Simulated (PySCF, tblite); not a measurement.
# C2H8N2O2Si, an adsorbate on a surface model (Si site with back bonds C, C, O): infrared bands, interaction energy, NMR shifts and core binding energies, part 2 of 4

tblite 0.8.0 and PySCF 2.14.0. Atoms count from 0, parts from 1.

## (5) NMR shieldings: PBE0/pcSseg-1

Job settings and geometry (Å):

```
{"job": {"kind": "nmr", "xc": "PBE0", "basis": "pcSseg-1"}, "charge": 0, "multiplicity": 1, "parts": [{"atoms": "0-11", "charge": 0, "multiplicity": 1}, {"atoms": "12-14", "charge": 0, "multiplicity": 1}]}
Si    -0.475018     0.414677     0.315966
C     -0.677498    -1.015453    -0.917729
C      1.004419     1.516759    -0.106645
O     -0.147892    -0.143438     1.821327
H     -1.729217     1.183688     0.373813
H     -0.826113    -0.647242    -1.927322
H      0.199016    -1.657842    -0.930491
H     -1.533912    -1.636697    -0.668614
H      1.136925     2.288841     0.644236
H      0.867094     2.008081    -1.064715
H      1.926943     0.945017    -0.155406
H     -0.611553    -0.893906     2.183132
N     -1.338615     1.338864     4.168141
N     -0.705389     2.029708     3.581892
O     -0.055759     2.768185     2.987986
```

With the program's defaults for keys left out, this is: GIAO PBE0/pcSseg-1 NMR shielding, non-relativistic, gas phase.

Output:

```text
coarse grid: 13056 points
cycle   1  E = -629.6592255585  dE =  1.016e+00  |g| = 1.058e+00  |ddm| = 3.454e+00
cycle   2  E = -629.3378774892  dE =  3.213e-01  |g| = 1.731e+00  |ddm| = 1.822e+00
cycle   3  E = -629.8416579197  dE = -5.038e-01  |g| = 3.522e-01  |ddm| = 1.241e+00
cycle   4  E = -629.8629021844  dE = -2.124e-02  |g| = 1.440e-01  |ddm| = 2.697e-01
cycle   5  E = -629.8665746822  dE = -3.672e-03  |g| = 4.005e-02  |ddm| = 9.048e-02
cycle   6  E = -629.8669112697  dE = -3.366e-04  |g| = 6.116e-03  |ddm| = 2.777e-02
cycle   7  E = -629.8669168522  dE = -5.582e-06  |g| = 3.041e-03  |ddm| = 5.845e-03
final grid: 121720 points
cycle   8  E = -629.9227624531  dE =  1.444e-06  |g| = 1.548e-02  |ddm| = 2.117e-02
cycle   9  E = -629.9225480648  dE =  2.144e-04  |g| = 3.684e-02  |ddm| = 2.876e-02
cycle  10  E = -629.9227995138  dE = -2.514e-04  |g| = 6.026e-03  |ddm| = 2.239e-02
cycle  11  E = -629.9228067600  dE = -7.246e-06  |g| = 5.873e-04  |ddm| = 3.210e-03
cycle  12  E = -629.9228068202  dE = -6.028e-08  |g| = 1.629e-04  |ddm| = 4.310e-04
cycle  13  E = -629.9228068263  dE = -6.093e-09  |g| = 3.135e-05  |ddm| = 1.410e-04
cycle  14  E = -629.9228068265  dE = -1.535e-10  |g| = 1.450e-05  |ddm| = 3.201e-05
converged SCF energy = -629.9228068265

GIAO shielding tensors (ppm)
atom      isotropic    diamagn.    paramagn.     s11        s22        s33       span
  0 Si     347.919     882.490    -534.571    300.729    357.014    386.015     85.286
  1 C      185.705     257.218     -71.513    175.781    187.251    194.082     18.301
  2 C      187.144     257.078     -69.934    177.373    189.933    194.124     16.751
  3 O      302.414     394.162     -91.748    276.352    306.823    324.068     47.716
  4 H       26.374      32.428      -6.054     23.060     25.329     30.734      7.674
  5 H       31.767      32.529      -0.762     27.491     29.061     38.747     11.256
  6 H       31.481      33.587      -2.107     27.586     29.170     37.685     10.099
  7 H       31.480      32.338      -0.858     27.354     28.809     38.276     10.922
  8 H       30.940      32.191      -1.252     25.534     29.451     37.834     12.300
  9 H       32.009      32.329      -0.319     27.810     28.972     39.246     11.436
 10 H       31.450      33.477      -2.026     27.799     28.783     37.768      9.970
 11 H       30.603      35.697      -5.094     22.285     26.044     43.480     21.196
 12 N      104.432     324.245    -219.813    -19.133     -9.052    341.481    360.614
 13 N       10.048     315.070    -305.022   -162.028   -156.155    348.327    510.354
 14 O      203.839     402.228    -198.390     91.055    106.110    414.350    323.295

== part 1 alone, relaxed ==
coarse grid: 9848 points
cycle   1  E = -445.3177255547  dE =  1.743e-01  |g| = 7.891e-01  |ddm| = 2.884e+00
cycle   2  E = -445.2020573520  dE =  1.157e-01  |g| = 1.112e+00  |ddm| = 1.535e+00
cycle   3  E = -445.4363962943  dE = -2.343e-01  |g| = 1.108e-01  |ddm| = 1.061e+00
cycle   4  E = -445.4388278681  dE = -2.432e-03  |g| = 3.032e-02  |ddm| = 1.022e-01
cycle   5  E = -445.4390519337  dE = -2.241e-04  |g| = 3.604e-03  |ddm| = 2.694e-02
cycle   6  E = -445.4390552448  dE = -3.311e-06  |g| = 5.407e-04  |ddm| = 4.630e-03
final grid: 88528 points
cycle   7  E = -445.4714786258  dE = -1.787e-05  |g| = 8.329e-03  |ddm| = 1.600e-02
cycle   8  E = -445.4714674521  dE =  1.117e-05  |g| = 1.121e-02  |ddm| = 1.406e-02
cycle   9  E = -445.4714936541  dE = -2.620e-05  |g| = 9.923e-04  |ddm| = 8.329e-03
cycle  10  E = -445.4714938385  dE = -1.845e-07  |g| = 1.102e-04  |ddm| = 7.832e-04
cycle  11  E = -445.4714938411  dE = -2.543e-09  |g| = 2.197e-05  |ddm| = 1.090e-04
cycle  12  E = -445.4714938411  dE = -7.390e-11  |g| = 4.658e-06  |ddm| = 2.484e-05
converged SCF energy = -445.4714938411

GIAO shielding tensors (ppm)
atom      isotropic    diamagn.    paramagn.     s11        s22        s33       span
  0 Si     349.923     879.108    -529.185    303.483    355.842    390.443     86.960
  1 C      185.107     255.754     -70.647    175.178    186.575    193.568     18.391
  2 C      187.190     254.650     -67.459    177.471    189.911    194.188     16.717
  3 O      305.588     387.986     -82.398    281.106    305.528    330.129     49.023
  4 H       26.432      29.543      -3.111     23.621     24.334     31.340      7.719
  5 H       31.854      31.531       0.322     27.683     29.220     38.657     10.974
  6 H       31.503      32.003      -0.500     27.702     29.229     37.577      9.875
  7 H       31.543      30.894       0.649     27.614     28.711     38.304     10.689
  8 H       31.223      29.961       1.263     26.962     28.371     38.338     11.376
  9 H       31.981      31.112       0.869     27.759     29.221     38.963     11.204
 10 H       31.391      31.529      -0.138     27.547     29.094     37.534      9.987
 11 H       30.777      31.406      -0.628     22.543     25.393     44.396     21.853

== part 2 alone, relaxed ==
coarse grid: 3216 points
cycle   1  E = -184.3318736011  dE =  8.291e-01  |g| = 7.238e-01  |ddm| = 1.899e+00
cycle   2  E = -184.1164005828  dE =  2.155e-01  |g| = 1.358e+00  |ddm| = 1.115e+00
cycle   3  E = -184.4064678252  dE = -2.901e-01  |g| = 2.908e-01  |ddm| = 7.680e-01
cycle   4  E = -184.4221805029  dE = -1.571e-02  |g| = 8.540e-02  |ddm| = 2.007e-01
cycle   5  E = -184.4235565200  dE = -1.376e-03  |g| = 4.574e-03  |ddm| = 4.468e-02
cycle   6  E = -184.4235594579  dE = -2.938e-06  |g| = 1.304e-03  |ddm| = 2.264e-03
final grid: 33192 points
cycle   7  E = -184.4473852774  dE =  2.317e-05  |g| = 1.373e-02  |ddm| = 1.411e-02
cycle   8  E = -184.4471515830  dE =  2.337e-04  |g| = 3.718e-02  |ddm| = 2.809e-02
cycle   9  E = -184.4474185061  dE = -2.669e-04  |g| = 3.182e-03  |ddm| = 2.155e-02
cycle  10  E = -184.4474203345  dE = -1.828e-06  |g| = 2.198e-04  |ddm| = 1.452e-03
cycle  11  E = -184.4474203437  dE = -9.103e-09  |g| = 3.870e-05  |ddm| = 1.568e-04
cycle  12  E = -184.4474203440  dE = -3.004e-10  |g| = 9.408e-06  |ddm| = 3.170e-05
converged SCF energy = -184.4474203440

GIAO shielding tensors (ppm)
atom      isotropic    diamagn.    paramagn.     s11        s22        s33       span
  0 N      105.994     322.057    -216.063    -13.335    -13.335    344.653    357.988
  1 N       11.709     316.988    -305.279   -159.206   -159.206    353.538    512.744
  2 O      205.602     404.230    -198.628     99.694     99.695    417.417    317.723
```

Wall time 25 s (1 thread of Intel Xeon 6975P-C, shared host); peak memory 0.76 GiB.

The references, computed at this level on geometries of the same kind, shield at (ppm): 1H TMS 31.72, 13C TMS 186.9, 29Si TMS 349.2, 15N NH3 267.7, 17O H2O 336.1. Their shielding less the atom's gives the shift. The references are single molecules in the gas phase, so shifts against H2O, NH3, PH3, H3PO4 or CFCl3 are not on the usual liquid scales and can be off by tens of ppm.

```tsv
atoms	environment	σ (ppm)	δ (ppm)
C1	carbon bonded to Si, 3 H	185.7	1.2
C2	carbon bonded to Si, 3 H	187.1	-0.2
H4	hydrogen on a silicon bonded to 2 C, O	26.37	5.34
H11	hydrogen on an oxygen bonded to Si	30.60	1.11
H8	hydrogen on a carbon bonded to Si	30.94	0.78
H10	hydrogen on a carbon bonded to Si	31.45	0.27
H7	hydrogen on a carbon bonded to Si	31.48	0.24
H6	hydrogen on a carbon bonded to Si	31.48	0.24
H5	hydrogen on a carbon bonded to Si	31.77	-0.05
H9	hydrogen on a carbon bonded to Si	32.01	-0.29
Si0	silicon bonded to 2 C, O, H	347.9	1.2
O14	oxygen bonded to N	203.8	132.2
O3	oxygen bonded to Si, H	302.4	33.7
N13	nitrogen bonded to N, O	10.0	257.7
N12	nitrogen bonded to N	104.4	163.3
```

The run also stored atomic charges by several schemes (e):

```tsv
atoms	Mulliken	IAO	Hirshfeld	ESP fit
Si0	0.94	1.15	0.42	1.02
C1	-0.66	-0.75	-0.22	-0.80
C2	-0.64	-0.74	-0.22	-0.75
O3	-0.58	-0.80	-0.31	-0.75
N12	-0.09	-0.19	-0.10	-0.39
N13	0.45	0.51	0.23	0.74
O14	-0.35	-0.31	-0.11	-0.36
```

Mayer bond orders: Si0–C1 0.93, Si0–C2 0.95, Si0–O3 1.00, N12–N13 2.26, N13–O14 1.64.

What binding changes (parts relaxed alone, same level, their own basis):

```tsv
atom	σ alone (ppm)	σ in the cluster	shift on binding (ppm)
O3	305.59	302.41	+3.17
Si0	349.92	347.92	+2.00
O14	205.60	203.84	+1.76
N13	11.71	10.05	+1.66
N12	105.99	104.43	+1.56
H8	31.22	30.94	+0.28
H11	30.78	30.60	+0.17
H5	31.85	31.77	+0.09
H7	31.54	31.48	+0.06
```

## (6) Core-electron binding energies: SCAN, X2C

Same as in step 5 but for these lines:

```diff
@@ -1,2 +1,2 @@
-{"job": {"kind": "nmr", "xc": "PBE0", "basis": "pcSseg-1"}, "charge": 0, "multiplicity": 1, "parts": [{"atoms": "0-11", "charge": 0, "multiplicity": 1}, {"atoms": "12-14", "charge": 0, "multiplicity": 1}]}
+{"job": {"kind": "xps", "holes": 4}, "charge": 0, "multiplicity": 1, "parts": [{"atoms": "0-11", "charge": 0, "multiplicity": 1}, {"atoms": "12-14", "charge": 0, "multiplicity": 1}]}
 Si    -0.475018     0.414677     0.315966
```

Level: delta-SCF UKS SCAN, pcX-2 on the ionised atom, pcseg-1 elsewhere, spin-free X2C.

Output:

```text
ground state, core basis on atom 0 (Si), 184 functions
  cycle   1  E = -630.86832765  |g| = 1.06e+00
  cycle   2  E = -630.34061060  |g| = 1.97e+00
  cycle   3  E = -631.02993080  |g| = 5.43e-01
  cycle   4  E = -631.08519225  |g| = 2.25e-01
  cycle   5  E = -631.09517190  |g| = 5.44e-02
  cycle   6  E = -631.09586967  |g| = 1.22e-02
  cycle   7  E = -631.09590166  |g| = 4.43e-03
  cycle   8  E = -631.09590358  |g| = 2.06e-03
  cycle   9  E = -631.09590304  |g| = 2.84e-04
  E(ground) = -631.10575445 Eh
hole in Si 2p of atom 0
  cycle   1  E = -626.82886556  |g| = 1.24e+00
  cycle   2  E = -626.71563335  |g| = 1.11e+00
  cycle   3  E = -627.10073195  |g| = 3.13e-01
  cycle   4  E = -627.12739729  |g| = 2.25e-01
  cycle   5  E = -627.14119333  |g| = 1.32e-01
  cycle   6  E = -627.14797429  |g| = 4.13e-02
  cycle   7  E = -627.14866965  |g| = 7.37e-03
  cycle   8  E = -627.14868772  |g| = 3.70e-03
  cycle   9  E = -627.14869358  |g| = 3.35e-04
  E(ion) = -627.16934218 Eh   <S^2> = 0.7514   hole on atom = 1.003   binding energy = 107.115 eV
  2p3/2 = 106.862 eV   2p1/2 = 107.488 eV
ground state, core basis on atom 1 (C), 173 functions
  cycle   1  E = -630.99148639  |g| = 6.35e-02
  cycle   2  E = -630.99141489  |g| = 3.70e-02
  cycle   3  E = -630.99159793  |g| = 2.56e-02
  cycle   4  E = -630.99171881  |g| = 7.63e-03
  cycle   5  E = -630.99172737  |g| = 4.04e-03
  cycle   6  E = -630.99172844  |g| = 7.57e-04
  cycle   7  E = -630.99172958  |g| = 1.79e-04
  E(ground) = -631.04329586 Eh
hole in C 1s of atom 1
  cycle   1  E = -619.76747451  |g| = 1.50e+00
  cycle   2  E = -619.26284530  |g| = 1.70e+00
  cycle   3  E = -620.28925859  |g| = 3.28e-01
  cycle   4  E = -620.31414011  |g| = 2.13e-01
  cycle   5  E = -620.33072838  |g| = 5.31e-02
  cycle   6  E = -620.33061373  |g| = 5.24e-02
  cycle   7  E = -620.33166857  |g| = 1.72e-02
  cycle   8  E = -620.33178643  |g| = 5.55e-03
  cycle   9  E = -620.33180385  |g| = 1.24e-03
  cycle  10  E = -620.33180486  |g| = 8.88e-04
  cycle  11  E = -620.33180525  |g| = 5.00e-04
  E(ion) = -620.38223086 Eh   <S^2> = 0.7663   hole on atom = 1.000   binding energy = 290.102 eV
ground state, core basis on atom 3 (O), 173 functions
  cycle   1  E = -631.02400185  |g| = 9.90e-02
  cycle   2  E = -631.02344203  |g| = 7.15e-02
  cycle   3  E = -631.02383331  |g| = 5.39e-02
  cycle   4  E = -631.02430932  |g| = 5.04e-03
  cycle   5  E = -631.02431698  |g| = 1.61e-03
  cycle   6  E = -631.02431473  |g| = 1.25e-03
  cycle   7  E = -631.02431584  |g| = 1.27e-04
  E(ground) = -631.07286702 Eh
hole in O 1s of atom 3
  cycle   1  E = -610.42674487  |g| = 2.22e+00
  cycle   2  E = -610.10910262  |g| = 2.11e+00
  cycle   3  E = -611.19894561  |g| = 3.61e-01
  cycle   4  E = -611.22784698  |g| = 1.38e-01
  cycle   5  E = -611.23522983  |g| = 7.04e-02
  cycle   6  E = -611.23554039  |g| = 6.32e-02
  cycle   7  E = -611.23717011  |g| = 1.59e-02
  cycle   8  E = -611.23726829  |g| = 4.37e-03
  cycle   9  E = -611.23727609  |g| = 1.09e-03
  cycle  10  E = -611.23727678  |g| = 3.14e-04
  E(ion) = -611.28577361 Eh   <S^2> = 0.7610   hole on atom = 1.000   binding energy = 538.434 eV
ground state, core basis on atom 13 (N), 173 functions
  cycle   1  E = -631.01475069  |g| = 9.74e-02
  cycle   2  E = -631.01306112  |g| = 1.16e-01
  cycle   3  E = -631.01517438  |g| = 4.45e-02
  cycle   4  E = -631.01502250  |g| = 5.10e-02
  cycle   5  E = -631.01556970  |g| = 3.34e-03
  cycle   6  E = -631.01556909  |g| = 1.12e-03
  cycle   7  E = -631.01556912  |g| = 2.69e-04
  E(ground) = -631.06600150 Eh
hole in N 1s of atom 13
  cycle   1  E = -615.21792392  |g| = 1.86e+00
  cycle   2  E = -605.06984137  |g| = 3.85e+00
  cycle   3  E = -608.10755306  |g| = 2.29e+00
  cycle   4  E = -611.66189246  |g| = 1.79e+00
  cycle   5  E = -615.14438869  |g| = 1.17e+00
  cycle   6  E = -615.58853037  |g| = 8.40e-01
  cycle   7  E = -615.85042078  |g| = 2.12e-01
  cycle   8  E = -615.73448272  |g| = 4.16e-01
  cycle   9  E = -615.86600098  |g| = 1.32e-01
  cycle  10  E = -615.85982185  |g| = 1.51e-01
  cycle  11  E = -615.87797076  |g| = 3.46e-02
  cycle  12  E = -615.86857640  |g| = 1.02e-01
  cycle  13  E = -615.87259025  |g| = 8.04e-02
  cycle  14  E = -615.87733603  |g| = 4.10e-02
  cycle  15  E = -615.87848714  |g| = 2.25e-02
  cycle  16  E = -615.87865941  |g| = 1.94e-02
  cycle  17  E = -615.87901648  |g| = 6.01e-03
  cycle  18  E = -615.87905885  |g| = 1.77e-03
  cycle  19  E = -615.87906295  |g| = 1.55e-03
  cycle  20  E = -615.87905889  |g| = 2.93e-03
  cycle  21  E = -615.87906336  |g| = 1.97e-03
  cycle  22  E = -615.87906803  |g| = 6.04e-04
  cycle  23  E = -615.87906738  |g| = 2.18e-04
  E(ion) = -615.92695550 Eh   <S^2> = 0.9902   hole on atom = 1.000   binding energy = 411.954 eV

== part 1 alone, relaxed ==
ground state, core basis on atom 0 (Si), 142 functions
  cycle   1  E = -446.28116804  |g| = 8.54e-01
  cycle   2  E = -446.03921553  |g| = 1.37e+00
  cycle   3  E = -446.42903895  |g| = 1.88e-01
  cycle   4  E = -446.43682388  |g| = 4.06e-02
  cycle   5  E = -446.43725312  |g| = 8.73e-03
  cycle   6  E = -446.43727457  |g| = 1.92e-03
  cycle   7  E = -446.43727585  |g| = 4.77e-04
  E(ground) = -446.43409250 Eh
hole in Si 2p of atom 0
  cycle   1  E = -442.17428961  |g| = 1.24e+00
  cycle   2  E = -442.06762386  |g| = 1.10e+00
  cycle   3  E = -442.45130650  |g| = 2.89e-01
  cycle   4  E = -442.48763421  |g| = 1.19e-01
  cycle   5  E = -442.49174194  |g| = 5.03e-02
  cycle   6  E = -442.49284123  |g| = 1.04e-02
  cycle   7  E = -442.49288906  |g| = 4.16e-03
  cycle   8  E = -442.49289840  |g| = 3.73e-04
  E(ion) = -442.50044216 Eh   <S^2> = 0.7513   hole on atom = 1.003   binding energy = 107.040 eV
  2p3/2 = 106.788 eV   2p1/2 = 107.414 eV
ground state, core basis on atom 1 (C), 131 functions
  cycle   1  E = -446.33249012  |g| = 6.37e-02
  cycle   2  E = -446.33242554  |g| = 3.70e-02
  cycle   3  E = -446.33261526  |g| = 2.53e-02
  cycle   4  E = -446.33273424  |g| = 6.44e-03
  cycle   5  E = -446.33274371  |g| = 8.93e-04
  cycle   6  E = -446.33274285  |g| = 2.54e-04
  E(ground) = -446.37122984 Eh
hole in C 1s of atom 1
  cycle   1  E = -435.11225534  |g| = 1.50e+00
  cycle   2  E = -434.60483926  |g| = 1.70e+00
  cycle   3  E = -435.63313104  |g| = 3.30e-01
  cycle   4  E = -435.65797066  |g| = 2.16e-01
  cycle   5  E = -435.67527304  |g| = 4.64e-02
  cycle   6  E = -435.67595952  |g| = 1.35e-02
  cycle   7  E = -435.67603769  |g| = 6.29e-03
  cycle   8  E = -435.67606097  |g| = 1.22e-03
  cycle   9  E = -435.67606049  |g| = 5.19e-04
  cycle  10  E = -435.67606284  |g| = 1.74e-04
  E(ion) = -435.71319091 Eh   <S^2> = 0.7662   hole on atom = 1.000   binding energy = 290.020 eV
ground state, core basis on atom 3 (O), 131 functions
  cycle   1  E = -446.36542280  |g| = 9.88e-02
  cycle   2  E = -446.36487927  |g| = 7.08e-02
  cycle   3  E = -446.36525667  |g| = 5.39e-02
  cycle   4  E = -446.36573062  |g| = 5.06e-03
  cycle   5  E = -446.36573821  |g| = 1.08e-03
  cycle   6  E = -446.36573847  |g| = 1.25e-04
  E(ground) = -446.40114845 Eh
hole in O 1s of atom 3
  cycle   1  E = -425.77385885  |g| = 2.22e+00
  cycle   2  E = -425.48664706  |g| = 2.09e+00
  cycle   3  E = -426.54807100  |g| = 3.44e-01
  cycle   4  E = -426.57493476  |g| = 1.09e-01
  cycle   5  E = -426.58087196  |g| = 3.63e-02
  cycle   6  E = -426.58159819  |g| = 6.88e-03
  cycle   7  E = -426.58162162  |g| = 2.07e-03
  cycle   8  E = -426.58162482  |g| = 1.15e-03
  cycle   9  E = -426.58162502  |g| = 3.56e-04
  E(ion) = -426.61798670 Eh   <S^2> = 0.7612   hole on atom = 1.000   binding energy = 538.327 eV

== part 2 alone, relaxed ==
ground state, core basis on atom 1 (N), 73 functions
  cycle   1  E = -184.62731868  |g| = 6.50e-01
  cycle   2  E = -184.35291962  |g| = 1.42e+00
  cycle   3  E = -184.67088696  |g| = 3.78e-01
  cycle   4  E = -184.69868830  |g| = 1.25e-01
  cycle   5  E = -184.70181650  |g| = 1.21e-02
  cycle   6  E = -184.70184373  |g| = 2.67e-03
  cycle   7  E = -184.70184413  |g| = 4.30e-04
  E(ground) = -184.71017446 Eh
hole in N 1s of atom 1
  cycle   1  E = -168.89228445  |g| = 1.86e+00
  cycle   2  E = -168.00965781  |g| = 2.27e+00
  cycle   3  E = -168.80486650  |g| = 1.33e+00
  cycle   4  E = -169.09963531  |g| = 9.70e-01
  cycle   5  E = -169.51688161  |g| = 2.26e-01
  cycle   6  E = -169.53140935  |g| = 1.15e-01
  cycle   7  E = -169.53611661  |g| = 4.33e-02
  cycle   8  E = -169.53699463  |g| = 9.55e-03
  cycle   9  E = -169.53713073  |g| = 5.58e-03
  cycle  10  E = -169.53722604  |g| = 3.93e-03
  cycle  11  E = -169.53729013  |g| = 7.39e-04
  cycle  12  E = -169.53729202  |g| = 4.95e-04
  E(ion) = -169.54297535 Eh   <S^2> = 0.8205   hole on atom = 1.000   binding energy = 412.721 eV
```

Wall time 74 s (1 thread of Intel Xeon 6975P-C, shared host); peak memory 0.58 GiB.

Binding energies by hole, beside the orbital energy of the ground state; the difference holds orbital relaxation and, for a density functional, its self-interaction error:

```tsv
hole	stands for	environment	ΔSCF (eV; 2p as the shell's mean)	−ε (eV)	⟨S²⟩
Si2p on Si0	Si0	silicon bonded to 2 C, O, H	107.07	96.2	0.751
C1s on C1	C1	carbon bonded to Si, 3 H	290.10	273.1	0.766
O1s on O3	O3	oxygen bonded to Si, H	538.43	516.5	0.761
N1s on N13	N13	nitrogen bonded to N, O	411.95 (doubtful)	391.7	0.990
```

Doubtful: the ion did not converge, its hole moved, or its ⟨S²⟩ is well above 0.75.

With the spin-orbit splitting: Si0 2p3/2 106.86, 2p1/2 107.49 eV. The table gives each 2p level as the mean over the whole 2p shell (two parts 2p3/2, one part 2p1/2), which differs a little from the single hole in the log.

Against the parts alone, each relaxed by itself:

```tsv
hole	alone (eV)	in the cluster	change (eV)
Si2p on Si0	107.00	107.07	+0.07
C1s on C1	290.02	290.10	+0.08
O1s on O3	538.33	538.43	+0.11
```

(Part 2 of 4 ends here.)
